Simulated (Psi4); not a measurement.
# TiCl4 (titanium tetrachloride), step by step

We compute a geometry optimisation (singlet TiCl4, MP2/6-31G*), then a single-point energy (doublet [TiCl4]+, UMP2/6-31G*), then a structure relaxation (doublet [TiCl4]+, UMP2/6-31G*), then a structure relaxation (doublet [TiCl4]+, UMP2/6-31G*), then a single-point energy (singlet TiCl4, MP2/6-31G*) of Cl4Ti. 

The calculation is run with Psi4 1.11.

**1. The molecule**

TiCl4: 5 atoms, total charge 0, spin state singlet. As SMILES, `[Cl][Ti]([Cl])([Cl])[Cl]`. The coordinates come from a PBE0-D4/def2-TZVP relaxation. The run starts from this shape.

Bond lengths: Cl1–Ti2 2.162 Å, Ti2–Cl3 2.162 Å, Ti2–Cl4 2.162 Å, Ti2–Cl5 2.162 Å. Angles: Cl1–Ti2–Cl3 109.5°, Cl1–Ti2–Cl4 109.5°, Cl1–Ti2–Cl5 109.5°, Cl3–Ti2–Cl4 109.5°, Cl3–Ti2–Cl5 109.5°, Cl4–Ti2–Cl5 109.5°.

**2. A structure relaxation at MP2/6-31G(d) (density fitting, density fitting for correlation, Cartesian functions) (run 1)**

Input file cl4ti.xyz:

```xyz
5
Cl4Ti
Cl    -1.024380    -0.069130     1.902540
Ti     0.000000     0.000000     0.000000
Cl     1.750310    -1.266570     0.077530
Cl    -1.326110    -0.697940    -1.558240
Cl     0.600180     2.033630    -0.421830
```

Input file calc.py:

```python
import psi4

psi4.set_memory(1600000000)
psi4.set_num_threads(1)
psi4.set_output_file('output.dat', False)

with open('cl4ti.xyz') as f:
    atoms = ''.join(f.readlines()[2:])
geom = psi4.geometry('0 1\n' + atoms + 'symmetry c1')

options = {'reference': 'rhf', 'freeze_core': 'true'}
psi4.set_options(options)

result, w = psi4.optimize("mp2/6-31G*", return_wfn=True)
print(f'mp2/6-31G* energy: {result:.10f} Eh')
print(geom.to_string(dtype='xyz', units='Angstrom'))
```

Run with:

```console
python calc.py
```

output.dat:

```text
Psi4 1.11 release

gradient() will perform analytic gradient computation.
    SCF Algorithm Type (re)set to DF.

   => Loading Basis Set <=

    Name: 6-31G*
    Role: ORBITAL
    Keyword: BASIS

         ---------------------------------------------------------
                                   SCF
                              RHF Reference
                        1 Threads,   1525 MiB Core
         ---------------------------------------------------------

  ==> Geometry <==

    Molecular point group: c1
    Full point group: C1

    Geometry (in Angstrom), charge = 0, multiplicity = 1:

       Center              X                  Y                   Z               Mass
    ------------   -----------------  -----------------  -----------------  -----------------
         CL          -1.024380000000    -0.069128138205     1.902540000000    34.968852682000
         TI          -0.000000000000     0.000001861795     0.000000000000    47.947941980000
         CL           1.750310000000    -1.266568138205     0.077530000000    34.968852682000
         CL          -1.326110000000    -0.697938138205    -1.558240000000    34.968852682000
         CL           0.600180000000     2.033631861795    -0.421830000000    34.968852682000

  Running in c1 symmetry.

  Rotational constants: A =      0.03868  B =      0.03868  C =      0.03868 [cm^-1]
  Rotational constants: A =   1159.57269  B =   1159.56953  C =   1159.56865 [MHz]
  Nuclear repulsion =  626.097326858805445

  Charge       = 0
  Multiplicity = 1
  Electrons    = 90
  Nalpha       = 45
  Nbeta        = 45

  ==> Algorithm <==

  SCF Algorithm Type is DF.
  DIIS enabled.
  MOM disabled.
  Fractional occupation disabled.
  Guess Type is SAD.
  Energy threshold   = 1.00e-10
  Density threshold  = 1.00e-10
  Integral threshold = 1.00e-12

  ==> Primary Basis <==

  Basis Set: 6-31G*
    Blend: 6-31G*
    Number of shells: 44
    Number of basis functions: 115
    Number of Cartesian functions: 115
    Spherical Harmonics?: false
    Max angular momentum: 3

   => Loading Basis Set <=

    Name: (6-31G* AUX)
    Role: JKFIT
    Keyword: DF_BASIS_SCF

  ==> Integral Setup <==

  DFHelper Memory: AOs need 0.099 GiB; user supplied 1.118 GiB.
  SCF_SUBTYPE=INCORE selected. In-core MEM_DF algorithm will be used.
  Using in-core AOs.

  ==> MemDFJK: Density-Fitted J/K Matrices <==

    J tasked:                   Yes
    K tasked:                   Yes
    wK tasked:                   No
    Memory [MiB]:              1144
    Algorithm:                 Core
    Schwarz Cutoff:           1E-12
    Mask sparsity (%):       3.9017
    Fitting Condition:        1E-10

   => Auxiliary Basis Set <=

  Basis Set: (6-31G* AUX)
    Blend: CC-PVDZ-JKFIT + DEF2-UNIVERSAL-JKFIT
    Number of shells: 202
    Number of basis functions: 897
    Number of Cartesian functions: 897
    Spherical Harmonics?: false
    Max angular momentum: 6

  Minimum eigenvalue in the overlap matrix is 5.5335015309E-03.
  Reciprocal condition number of the overlap matrix is 9.2185332893E-04.
    Using symmetric orthogonalization.

  ==> Pre-Iterations <==

  SCF Guess: Superposition of Atomic Densities via on-the-fly atomic UHF (no occupation information).

   -------------------------
    Irrep   Nso     Nmo
   -------------------------
     A        115     115
   -------------------------
    Total     115     115
   -------------------------

  ==> Iterations <==

                           Total Energy        Delta E     RMS |[F,P]|

   @DF-RHF iter SAD: -2685.40820107170430   -2.68541e+03   0.00000e+00
   @DF-RHF iter   1: -2686.23528726515724   -8.27086e-01   6.23065e-03 DIIS/ADIIS
   @DF-RHF iter   2: -2685.33352221122095    9.01765e-01   1.62970e-02 DIIS/ADIIS
   @DF-RHF iter   3: -2686.50604966874107   -1.17253e+00   9.05778e-04 DIIS/ADIIS
   @DF-RHF iter   4: -2686.51193650530968   -5.88684e-03   1.40107e-04 DIIS/ADIIS
   @DF-RHF iter   5: -2686.51226458085512   -3.28076e-04   5.62971e-05 DIIS
   @DF-RHF iter   6: -2686.51237223879116   -1.07658e-04   1.64759e-05 DIIS
   @DF-RHF iter   7: -2686.51238256588704   -1.03271e-05   7.02971e-06 DIIS
   @DF-RHF iter   8: -2686.51238315839964   -5.92513e-07   9.08602e-07 DIIS
   @DF-RHF iter   9: -2686.51238317535990   -1.69603e-08   1.64051e-07 DIIS
   @DF-RHF iter  10: -2686.51238317599609   -6.36192e-10   3.02220e-08 DIIS
   @DF-RHF iter  11: -2686.51238317602383   -2.77396e-11   6.49213e-09 DIIS
   @DF-RHF iter  12: -2686.51238317602974   -5.91172e-12   6.47943e-10 DIIS
   @DF-RHF iter  13: -2686.51238317602747    2.27374e-12   1.57413e-10 DIIS
   @DF-RHF iter  14: -2686.51238317602701    4.54747e-13   1.12040e-11 DIIS
  Energy and wave function converged.

  ==> Post-Iterations <==

    Orbital Energies [Eh]
    ---------------------

    Doubly Occupied:

       1A   -183.556618     2A   -104.850283     3A   -104.850282
       4A   -104.850282     5A   -104.850281     6A    -21.757990
       7A    -18.124581     8A    -18.124581     9A    -18.124581
[... 11 lines of this table left out ...]
      43A     -0.478475    44A     -0.478475    45A     -0.478475

    Virtual:

      46A     -0.000907    47A     -0.000907    48A      0.006118
      49A      0.006118    50A      0.006118    51A      0.070540
      52A      0.099092    53A      0.099092    54A      0.099093
[... 19 lines of this table left out ...]
     112A      4.670348   113A      4.670348   114A      4.676631
     115A      5.504222

    Final Occupation by Irrep:
              A
    DOCC [    45 ]
    NA   [    45 ]
    NB   [    45 ]

  @DF-RHF Final Energy: -2686.51238317602701

   => Energetics <=

    Nuclear Repulsion Energy =            626.0973268588054452
    One-Electron Energy =               -4948.7954678324240376
    Two-Electron Energy =                1636.1857577975911227
    Total Energy =                      -2686.5123831760270150
[... 14 lines left out ...]
 Dipole X            :         -0.0000017           -0.0000000           -0.0000017
 Dipole Y            :          0.0000036           -0.0000046           -0.0000010
 Dipole Z            :          0.0000046           -0.0000000            0.0000046
[... 64 lines left out ...]
  Reference energy  = -2686.512383176027015
[... 13 lines left out ...]
   Convergence cutoff =     1E-06
[... 27 lines left out ...]
             Iter  Converged  Remaining    Residual
[... 10 lines left out ...]
    CGRSolver converged.
[... 21 lines left out ...]
	 Reference Energy          =   -2686.5123831760270150 [Eh]
	 Singles Energy            =      -0.0000000000000000 [Eh]
	 Same-Spin Energy          =      -0.1957614328606019 [Eh]
	 Opposite-Spin Energy      =      -0.4749531017670603 [Eh]
	 Correlation Energy        =      -0.6707145346276622 [Eh]
	 Total Energy              =   -2687.1830977106546925 [Eh]
[... 5 lines left out ...]
	 SCS Same-Spin Energy      =      -0.0652538109535340 [Eh]
	 SCS Opposite-Spin Energy  =      -0.5699437221204723 [Eh]
	 SCS Correlation Energy    =      -0.6351975330740063 [Eh]
	 SCS Total Energy          =   -2687.1475807091010211 [Eh]
[... 48 lines left out ...]
	                                 ==> Convergence Check <==
[... 1 line left out ...]
	Measures of convergence in internal coordinates in au.
[... 4 lines left out ...]
	   Step    Total Energy     Delta E     Max Force     RMS Force      Max Disp      RMS Disp   ~
[... 1 line left out ...]
	  Convergence Criteria     1.00e-06 *    3.00e-04 *             o    1.20e-03 *             o~
[... 147 lines left out ...]
                           Total Energy        Delta E     RMS |[F,P]|
[... 1 line left out ...]
   @DF-RHF iter   0: -2686.50911423794059   -2.68651e+03   1.02122e-04
   @DF-RHF iter   1: -2686.51247761824970   -3.36338e-03   1.13656e-05 DIIS
   @DF-RHF iter   2: -2686.51247799392786   -3.75678e-07   7.99005e-06 DIIS
   @DF-RHF iter   3: -2686.51247830541797   -3.11490e-07   2.63869e-06 DIIS
   @DF-RHF iter   4: -2686.51247835111917   -4.57012e-08   3.97548e-07 DIIS
   @DF-RHF iter   5: -2686.51247835503273   -3.91356e-09   1.10873e-07 DIIS
   @DF-RHF iter   6: -2686.51247835547974   -4.47017e-10   4.23316e-08 DIIS
   @DF-RHF iter   7: -2686.51247835554932   -6.95763e-11   8.89143e-09 DIIS
   @DF-RHF iter   8: -2686.51247835554841    9.09495e-13   1.19409e-09 DIIS
   @DF-RHF iter   9: -2686.51247835554932   -9.09495e-13   2.18353e-10 DIIS
   @DF-RHF iter  10: -2686.51247835554796    1.36424e-12   4.40695e-11 DIIS
  Energy and wave function converged.
[... 23 lines left out ...]
    Final Occupation by Irrep:
[... 5 lines left out ...]
  @DF-RHF Final Energy: -2686.51247835554796
[... 3 lines left out ...]
    Nuclear Repulsion Energy =            625.3008489103388001
    One-Electron Energy =               -4947.1776150177074669
    Two-Electron Energy =                1635.3642877518209389
    Total Energy =                      -2686.5124783555479553
[... 14 lines left out ...]
 Dipole X            :          0.0000000           -0.0000000            0.0000000
 Dipole Y            :          0.0000070           -0.0000043            0.0000027
 Dipole Z            :         -0.0000001            0.0000007            0.0000006
[... 63 lines left out ...]
  Nuclear repulsion =  625.300848910338800
  Reference energy  = -2686.512478355547955

  ==> Basis Set <==

  Basis Set: 6-31G*
    Blend: 6-31G*
    Number of shells: 44
    Number of basis functions: 115
    Number of Cartesian functions: 115
    Spherical Harmonics?: false
    Max angular momentum: 3

   Number of roots    =         1
   Preconditioning    =    JACOBI
   Convergence cutoff =     1E-06
   Maximum iterations =       100

  ==> MemDFJK: Density-Fitted J/K Matrices <==

    J tasked:                   Yes
    K tasked:                   Yes
    wK tasked:                   No
    Memory [MiB]:              1144
    Algorithm:                 Core
    Schwarz Cutoff:           1E-12
    Mask sparsity (%):       3.9017
    Fitting Condition:        1E-10

   => Auxiliary Basis Set <=

  Basis Set: (6-31G* AUX)
    Blend: CC-PVDZ-JKFIT + DEF2-UNIVERSAL-JKFIT
    Number of shells: 202
    Number of basis functions: 897
    Number of Cartesian functions: 897
    Spherical Harmonics?: false
    Max angular momentum: 6

  ==> CPHF Iterations <==

  => Iterations <=

             Iter  Converged  Remaining    Residual
  CGR           1          0          1   1.856E-01
  CGR           2          0          1   6.133E-02
  CGR           3          0          1   2.482E-02
  CGR           4          0          1   4.128E-03
  CGR           5          0          1   6.587E-04
  CGR           6          0          1   1.696E-04
  CGR           7          0          1   3.263E-05
  CGR           8          0          1   8.057E-06
  CGR           9          1          0   8.727E-07

    CGRSolver converged.

  ==> DFCorrGrad: Density-Fitted Correlated Gradients <==

    Integrals threads:           1
    Memory [GiB]:            1.118
    Schwarz Cutoff:          0E+00
    Fitting Condition:       1E-10

   => Auxiliary Basis Set <=

  Basis Set: (6-31G* AUX)
    Blend: CC-PVDZ-JKFIT + DEF2-UNIVERSAL-JKFIT
    Number of shells: 202
    Number of basis functions: 897
    Number of Cartesian functions: 897
    Spherical Harmonics?: false
    Max angular momentum: 6

	-----------------------------------------------------------
	 ==================> DF-MP2 Energies <====================
	-----------------------------------------------------------
	 Reference Energy          =   -2686.5124783555479553 [Eh]
	 Singles Energy            =      -0.0000000000000000 [Eh]
	 Same-Spin Energy          =      -0.1956940808191806 [Eh]
	 Opposite-Spin Energy      =      -0.4749370048027861 [Eh]
	 Correlation Energy        =      -0.6706310856219667 [Eh]
	 Total Energy              =   -2687.1831094411700178 [Eh]
	-----------------------------------------------------------
	 ================> DF-SCS-MP2 Energies <==================
	-----------------------------------------------------------
	 SCS Same-Spin Scale       =       0.3333333333333333 [-]
	 SCS Opposite-Spin Scale   =       1.2000000000000000 [-]
	 SCS Same-Spin Energy      =      -0.0652313602730602 [Eh]
	 SCS Opposite-Spin Energy  =      -0.5699244057633434 [Eh]
	 SCS Correlation Energy    =      -0.6351557660364036 [Eh]
	 SCS Total Energy          =   -2687.1476341215843604 [Eh]
	-----------------------------------------------------------

  -Total Gradient:
     Atom            X                  Y                   Z
    ------   -----------------  -----------------  -----------------
       1        0.000014335995     0.000000898393    -0.000026728615
       2        0.000000078256    -0.000000082695     0.000000121847
       3       -0.000024646826     0.000017725364    -0.000001080810
       4        0.000018529166     0.000009774326     0.000021813112
       5       -0.000008296573    -0.000028315376     0.000005874470

	total time  =          8 seconds =       0.13 minutes

    			-----------------------------------------

    			 OPTKING 3.0: for geometry optimizations

    			        with contributions from

    			-----------------------------------------

	                            ===> Fragment 1 <==

	 Z (Atomic Numbers)          Masses                          Geom
	      17.000000            34.968853         -1.93826374 -0.13079771  3.59986091
	      22.000000            47.947942          0.00000002  0.00000325 -0.00000050
	      17.000000            34.968853          3.31182071 -2.39651544  0.14669637
	      17.000000            34.968853         -2.50917619 -1.32059107 -2.94839892
	      17.000000            34.968853          1.13561920  3.84789975 -0.79815767

	 - Coordinate -           - BOHR/RAD -       - ANG/DEG -
	 R(1,2)           =         4.090596           2.164650
	 R(2,3)           =         4.090596           2.164650
	 R(2,4)           =         4.090597           2.164651
[... 18 lines of this table left out ...]
	 O(5,2,3,4)       =         0.955315          54.735500

	        --- Internal Coordinate Step in ANG or DEG, aJ/ANG or AJ/DEG ---
	-------------------------------------------------------------------------------
	           Coordinate      Previous         Force          Change          New
	           ----------      --------        ------          ------        ------
	               R(1,2)       2.16465        0.00025        0.00008       2.16473
	               R(2,3)       2.16465        0.00025        0.00008       2.16473
	               R(2,4)       2.16465        0.00025        0.00008       2.16473
[... 18 lines of this table left out ...]
	           O(5,2,3,4)      54.73550        0.00000        0.00001      54.73551
	-------------------------------------------------------------------------------

	                                 ==> Convergence Check <==

	Measures of convergence in internal coordinates in au.

	Criteria marked as inactive (o), active & met (*), and active & unmet ( ).

	----------------------------------------------------------------------------------------------
	   Step    Total Energy     Delta E     Max Force     RMS Force      Max Disp      RMS Disp
	----------------------------------------------------------------------------------------------
	  Convergence Criteria     1.00e-06 *    3.00e-04 *             o    1.20e-03 *             o
	----------------------------------------------------------------------------------------------
	     2   -2687.18310944   -1.17e-05      3.04e-05 *    1.29e-05 o    1.48e-04 *    6.28e-05 o  ~
	----------------------------------------------------------------------------------------------

Next Geometry in Ang
	Fragment 1 (Ang)

	   Cl  -1.0257219026  -0.0692170714   1.9050332716
	   Ti  -0.0000001333   0.0000015159  -0.0000003256
	   Cl   1.7526035264  -1.2682270616   0.0776310153
	   Cl  -1.3278465803  -0.6988516662  -1.5602820931
	   Cl   0.6009650867   2.0362936449  -0.4223817695

    Final optimized geometry and variables:
    Molecular point group: c1
    Full point group: C1

    Geometry (in Angstrom), charge = 0, multiplicity = 1:

    CL          -1.025685000725    -0.069215164900     1.904964353491
    TI           0.000000008342     0.000001720056    -0.000000266201
    CL           1.752540047865    -1.268181354331     0.077628374263
    CL          -1.327798858410    -0.698826697353    -1.560225515174
    CL           0.600943799832     2.036220858109    -0.422366847576
```

Standard output:

```text
Optimizer: Optimization complete!
mp2/6-31G* energy: -2687.1831094412 Eh
5
0 1 Cl4Ti
Cl                   -1.025685000725    -0.069215164900     1.904964353491
Ti                    0.000000008342     0.000001720056    -0.000000266201
Cl                    1.752540047865    -1.268181354331     0.077628374263
Cl                   -1.327798858410    -0.698826697353    -1.560225515174
Cl                    0.600943799832     2.036220858109    -0.422366847576
```

Wall time 23 s (1 thread of Intel Xeon at 2.60GHz (Ice Lake), shared host); peak memory 0.43 GiB.

After the run. Bond lengths: Cl1–Ti2 2.165 Å, Ti2–Cl3 2.165 Å, Ti2–Cl4 2.165 Å, Ti2–Cl5 2.165 Å. Angles: Cl1–Ti2–Cl3 109.5°, Cl1–Ti2–Cl4 109.5°, Cl1–Ti2–Cl5 109.5°, Cl3–Ti2–Cl4 109.5°, Cl3–Ti2–Cl5 109.5°, Cl4–Ti2–Cl5 109.5°.

**3. The doublet cation: a single-point energy at UMP2/6-31G(d) (density fitting, density fitting for correlation, Cartesian functions) (run 2)**

Input file input.dat:

```
memory 1600 mb

molecule system {
  1 2
  Cl    -1.025685    -0.069217     1.904964
  Ti     0.000000     0.000000     0.000000
  Cl     1.752540    -1.268183     0.077628
  Cl    -1.327799    -0.698829    -1.560226
  Cl     0.600944     2.036219    -0.422367
  symmetry c1
}

set {
  basis       6-31G*
  reference   uhf
  freeze_core true
}

e = energy('mp2')
```

Run with:

```console
psi4 -i input.dat -o output.dat -n 1
```

output.dat, shortened:

```text
[...]
  Running in c1 symmetry.
[...]
  Nuclear repulsion =  625.300836176467669
[...]
  Multiplicity = 2
[...]
  Nalpha       = 45
  Nbeta        = 44
[...]
    Number of basis functions: 115
[...]
   @DF-UHF iter   1: -2685.77041658899861   -3.70029e-01   6.14875e-03 ADIIS/DIIS
[...]
   @DF-UHF iter  41: -2686.08119154762517   -5.00222e-11   7.06762e-09 DIIS
[...]
   @S^2 Observed:                1.053638269E+00
[...]
  @DF-UHF Final Energy: -2686.08119154762517
   => Energetics <=
    Nuclear Repulsion Energy =            625.3008361764676692
    One-Electron Energy =               -4929.1085942769368557
    Two-Electron Energy =                1617.7265665528439058
    Total Energy =                      -2686.0811915476251670
  UHF NO Occupations:
  HONO-2 :   43  A 1.9983474
  HONO-1 :   44  A 1.8438930
  HONO-0 :   45  A 1.0000000
  LUNO+0 :   46  A 0.1561070
  LUNO+1 :   47  A 0.0016526
[...]
```

Run time: 10 s. Hardware: 1 thread of Intel Xeon at 2.60GHz (Ice Lake), shared host; peak memory 0.33 GiB.

(Continued in part 2 of 3.)
